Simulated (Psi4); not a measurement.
**GeSiH5Cl (SMILES [SiH3][GeH2][Cl]): B3LYP/def2-SVP**

Aim: the energy change on altering one bond length of GeSiH5Cl at B3LYP/def2-SVP, from 2 runs. 

The results are computed with Psi4 1.11.

1 further run of the same task is left out (set aside as unsound or not needed). Runs told in other sessions of the task aren't counted.

## Step 1: The structure to begin with

GeSiH5Cl: 8 atoms, total charge 0, spin state singlet. SMILES: `[SiH3][GeH2][Cl]`. Geometry: relaxed at PBE0-D4/def2-TZVP.

Bond lengths: Si1–Ge2 2.380 Å, Ge2–Cl3 2.169 Å, Si1–H4 1.487 Å, Si1–H5 1.484 Å, Si1–H6 1.484 Å, Ge2–H7 1.537 Å, Ge2–H8 1.537 Å. Some angles: Si1–Ge2–Cl3 106.5°, Si1–Ge2–H7 114.0°, Si1–Ge2–H8 114.0°, Cl3–Ge2–H7 106.1°, Cl3–Ge2–H8 106.1°, Ge2–Si1–H4 109.5°, Ge2–Si1–H5 108.9°, Ge2–Si1–H6 108.9°, H7–Ge2–H8 109.6°, H4–Si1–H5 109.7°.

## Step 2: Energy and forces at B3LYP/def2-SVP

clgeh5si.xyz

```xyz
8
ClGeH5Si
Si    -0.863600     0.827300    -0.302500
Ge     0.738300    -0.882000     0.118400
Cl     1.963100    -0.183700     1.766200
H     -1.744900     0.416200    -1.427300
H     -0.149800     2.078700    -0.658900
H     -1.678500     1.035600     0.920200
H      1.703100    -1.135200    -1.051200
H      0.124600    -2.213900     0.579200
```

run.py

```python
import psi4

psi4.set_memory('2200 MB')
psi4.set_num_threads(1)
psi4.set_output_file('psi4.out', False)

with open('clgeh5si.xyz') as f:
    atoms = ''.join(f.readlines()[2:])
molecule = psi4.geometry('0 1\n' + atoms + 'symmetry c1')

options = {'puream': True, 'e_convergence': 1e-09, 'd_convergence': 1e-08, 'scf_type': 'pk', 'dft_radial_points': 99, 'dft_spherical_points': 590}
psi4.set_options(options)

result, w = psi4.gradient("b3lyp/def2-SVP", return_wfn=True)
print('gradient / Eh bohr^-1')
print(result.np.round(6))
print(f'energy = {w.energy():.10f} Eh')
```

On the command line:

```bash
$ python run.py
```

psi4.out:

```text
[...]
  Running in c1 symmetry.
[...]
  Nuclear repulsion =  338.365643184902012
[...]
  Multiplicity = 1
[...]
  Nalpha       = 34
  Nbeta        = 34
[...]
    Number of basis functions: 93
[...]
   @RKS iter   1: -2827.88696828837055   -2.05119e+00   2.59009e-02 DIIS/ADIIS
[...]
   @RKS iter  11: -2829.31786715019462    8.18545e-12   6.01654e-09 DIIS
[...]
    Orbital Energies [Eh]
    ---------------------
    Doubly Occupied:
       1A   -398.727704     2A   -101.482756     3A    -66.124487
       4A    -49.794671     5A    -44.329442     6A    -44.328098
       7A    -44.328049     8A     -9.437423     9A     -7.204527
      10A     -7.197316    11A     -7.197311    12A     -6.244314
      13A     -5.297008    14A     -4.420983    15A     -4.416039
      16A     -4.415986    17A     -3.658879    18A     -3.658097
      19A     -3.657974    20A     -1.243855    21A     -1.240674
      22A     -1.240433    23A     -1.237266    24A     -1.236414
      25A     -0.802713    26A     -0.583773    27A     -0.521504
      28A     -0.383305    29A     -0.380369    30A     -0.359535
      31A     -0.358031    32A     -0.339705    33A     -0.300643
      34A     -0.285161
[...]
  @RKS Final Energy: -2829.31786715019462
   => Energetics <=
    Nuclear Repulsion Energy =            338.3656431849020123
    One-Electron Energy =               -4608.5379757426771903
    Two-Electron Energy =                1545.6112208498554992
    DFT Exchange-Correlation Energy =    -104.7567554422751925
    Empirical Dispersion Energy =           0.0000000000000000
    VV10 Nonlocal Energy =                  0.0000000000000000
    Total Energy =                      -2829.3178671501950703
[...]
 Multipole Moments:
 ------------------------------------------------------------------------------------
     Multipole            Electronic (a.u.)      Nuclear  (a.u.)        Total (a.u.)
 ------------------------------------------------------------------------------------
 L = 1.  Multiply by 2.5417464519 to convert [e a0] to [Debye]
 Dipole X            :          6.0259397           -6.5467643           -0.5208247
 Dipole Y            :         -6.8256257            6.7251019           -0.1005237
 Dipole Z            :          1.3231181           -1.8936689           -0.5705508
 Magnitude           :                                                    0.7790325
[...]
  -Total Gradient:
     Atom            X                  Y                   Z
    ------   -----------------  -----------------  -----------------
       1        0.000832129945    -0.000433348475     0.000533943055
       2        0.001882803669     0.003137186913     0.003897904766
       3       -0.005189126299    -0.003183908960    -0.007131014661
       4        0.001483682127     0.000247254958     0.001597691651
       5       -0.000742778819    -0.001859970244     0.000475004464
       6        0.001236681332    -0.000506970754    -0.001574750553
       7       -0.000712313520     0.000656739170     0.002088157856
       8        0.001202116286     0.001955749645     0.000114887705
[...]
```

On the terminal:

```text
gradient / Eh bohr^-1
[[ 0.000832 -0.000433  0.000534]
 [ 0.001883  0.003137  0.003898]
 [-0.005189 -0.003184 -0.007131]
 [ 0.001484  0.000247  0.001598]
 [-0.000743 -0.00186   0.000475]
 [ 0.001237 -0.000507 -0.001575]
 [-0.000712  0.000657  0.002088]
 [ 0.001202  0.001956  0.000115]]
energy = -2829.3178671502 Eh
```

Run time: 33 s. Hardware: 1 thread of AMD EPYC 7R43 (Zen 3), shared host; peak memory 1.2 GiB.

## Step 3: The distorted shape: the energy at B3LYP/def2-SVP

calc.inp

```
memory 2200 mb

molecule system {
  0 1
  Si    -1.346022     0.953906     0.282326
  Ge     0.255878    -0.755394     0.703226
  Cl     1.480678    -0.057094     2.351026
  H     -2.227322     0.542806    -0.842474
  H     -0.632222     2.205306    -0.074074
  H     -2.160922     1.162206     1.505026
  H      1.703100    -1.135200    -1.051200
  H     -0.357822    -2.087294     1.164026
  symmetry c1
  no_reorient
  no_com
}

set {
  puream               true
  e_convergence        1e-09
  d_convergence        1e-08
  scf_type             pk
  dft_radial_points    99
  dft_spherical_points 590
}

energy_value, wavefunction = energy('b3lyp/def2-SVP', return_wfn=True)
oeprop(wavefunction, 'WIBERG_LOWDIN_INDICES', 'MAYER_INDICES', 'DIPOLE', title='B3LYP')
```

On the command line:

```bash
$ psi4 calc.inp calc.out -n 1
```

calc.out:

```text
[...]
  Running in c1 symmetry.
[...]
  Nuclear repulsion =  333.756396939185777
[...]
  Multiplicity = 1
[...]
  Nalpha       = 34
  Nbeta        = 34
[...]
    Number of basis functions: 93
[...]
   @RKS iter   1: -2827.64342600925329   -2.02502e+00   2.61568e-02 ADIIS/DIIS
[...]
   @RKS iter  12: -2829.25027915356031   -4.04725e-11   9.55776e-09 DIIS
[...]
    Orbital Energies [Eh]
    ---------------------
    Doubly Occupied:
       1A   -398.747459     2A   -101.495190     3A    -66.134932
       4A    -49.813152     5A    -44.347891     6A    -44.347264
       7A    -44.346183     8A     -9.449710     9A     -7.216773
      10A     -7.209840    11A     -7.209409    12A     -6.262247
      13A     -5.307295    14A     -4.438027    15A     -4.435609
      16A     -4.432669    17A     -3.669471    18A     -3.668223
      19A     -3.668108    20A     -1.260540    21A     -1.258333
      22A     -1.256399    23A     -1.255016    24A     -1.253899
      25A     -0.813067    26A     -0.585903    27A     -0.517525
      28A     -0.389890    29A     -0.378493    30A     -0.367073
      31A     -0.350885    32A     -0.335686    33A     -0.300616
      34A     -0.271263
[...]
  @RKS Final Energy: -2829.25027915356031
   => Energetics <=
    Nuclear Repulsion Energy =            333.7563969391857768
    One-Electron Energy =               -4598.5263903181476053
    Two-Electron Energy =                1540.1866588046430024
    DFT Exchange-Correlation Energy =    -104.6669445792417292
    Empirical Dispersion Energy =           0.0000000000000000
    VV10 Nonlocal Energy =                  0.0000000000000000
    Total Energy =                      -2829.2502791535603137
[...]
 Multipole Moments:
 ------------------------------------------------------------------------------------
     Multipole            Electronic (a.u.)      Nuclear  (a.u.)        Total (a.u.)
 ------------------------------------------------------------------------------------
 L = 1.  Multiply by 2.5417464519 to convert [e a0] to [Debye]
 Dipole X            :        -21.3437268           20.4848693           -0.8588575
 Dipole Y            :         21.0555951          -20.9772790            0.0783161
 Dipole Z            :       -127.0039222          126.8470007           -0.1569215
 Magnitude           :                                                    0.8765808
[...]
```

Wall time 23 s (1 thread of AMD EPYC 7R43 (Zen 3), shared host); peak memory 1.2 GiB.

## Step 4: Outcome

At B3LYP/def2-SVP:

| quantity | value |
| --- | --- |
| first shape: total energy | -2829.31787 Eh |
| first shape: dipole moment | 1.98 D |
| first shape: HOMO energy | -7.76 eV |
| first shape: LUMO energy | -0.61 eV |
| first shape: HOMO–LUMO gap | 7.15 eV |
| first shape: largest force on an atom | 0.482 eV/Å |
| distorted shape: total energy | -2829.25028 Eh |
| distorted shape: dipole moment | 2.23 D |
| distorted shape: HOMO energy | -7.38 eV |
| distorted shape: LUMO energy | -2.35 eV |
| distorted shape: HOMO–LUMO gap | 5.03 eV |
| energy change with the Ge2–H7 bond stretched from 1.537 to 2.306 Å | 1.839 eV |

With the Ge2–H7 bond stretched from 1.537 to 2.306 Å the energy rises by 1.84 eV (42 kcal/mol). The first shape isn't relaxed at this level, so the change isn't measured from a minimum. The largest force (first shape) is 0.48 eV/Å: the shape isn't a stationary point for this species at this level. With no_com the log's rotational constants are taken about the origin, not the centre of mass, so they aren't the molecule's.
